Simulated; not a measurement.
# TaSeS: the cost of one run

Method: DFT PBE+D3(BJ), scalar-relativistic, plane waves, PAW.

2 further runs of the same task are left out: 2 set aside as unsound or not needed.

### Step 1. Starting point

Symmetry: P3m1, No. 156, trigonal system. Conventional cell: a = 3.401 Å, b = 3.401 Å, c = 32.000 Å, α = 90.00°, β = 90.00°, γ = 120.00°. Around Ta (site symmetry 3m) lie 3 S at 2.47 Å and 3 Se at 2.60 Å. S (site symmetry 3m) is surrounded by 3 Ta at 2.47 Å. Se (site symmetry 3m) has 3 Ta at 2.60 Å as nearest neighbours.

Coordinates:

```
Ta S Se
1.0
     3.40144    0.00000    0.00000
    -1.70072    2.94574    0.00000
     0.00000    0.00000   32.00000
Ta S Se
1 1 1
Direct
  0.00000 0.00000 0.50217
  0.33333 0.66667 0.54894
  0.66667 0.33333 0.44889
```

The sheet was relaxed beforehand at this level: -16307.0152 eV a cell, work function 5.03 eV (top face), 4.63 eV (bottom face).

### Step 2. The same atoms with PBE+D3(BJ) with spin-orbit coupling

Along c the cell is not periodic, so the sheet has no images above or below.

File input.yaml:

```yaml
crystal:
  lattice:
    - [3.4014425588, 0.0, 0.0]
    - [-1.7007212794, 2.9457356654, 0.0]
    - [0.0, 0.0, 32.0]
  atoms:
    - { symbol: Ta, position: [0.0, 0.0, 0.5021706195] }
    - { symbol: S, position: [0.3333333333, 0.6666666667, 0.5489412583] }
    - { symbol: Se, position: [0.6666666667, 0.3333333333, 0.4488881222] }
  periodic: [true, true, false]
basis:
  ecutwfc: 420
kpoints:
  mp_grid: { grid: [15, 15, 1] }
  band_path:
    path:
      - [0, 0, 0]
      - [0.5, 0, 0]
      - [0.333333333333, 0.333333333333, 0]
      - [0, 0, 0]
    npoints: 16
hamiltonian:
  xc: pbe
  dispersion: d3bj
scf:
  occupations: { method: gaussian, width: 0.1 }
output:
  forces: true
  stress: true
  eigenvalues: true
  populations: true
magnetization:
  noncollinear: true
  spin_orbit: true
```

What time and memory should one allow on 1 thread of an Arm CPU, shared host?

About 4 min, with a peak of 1.2 GiB.
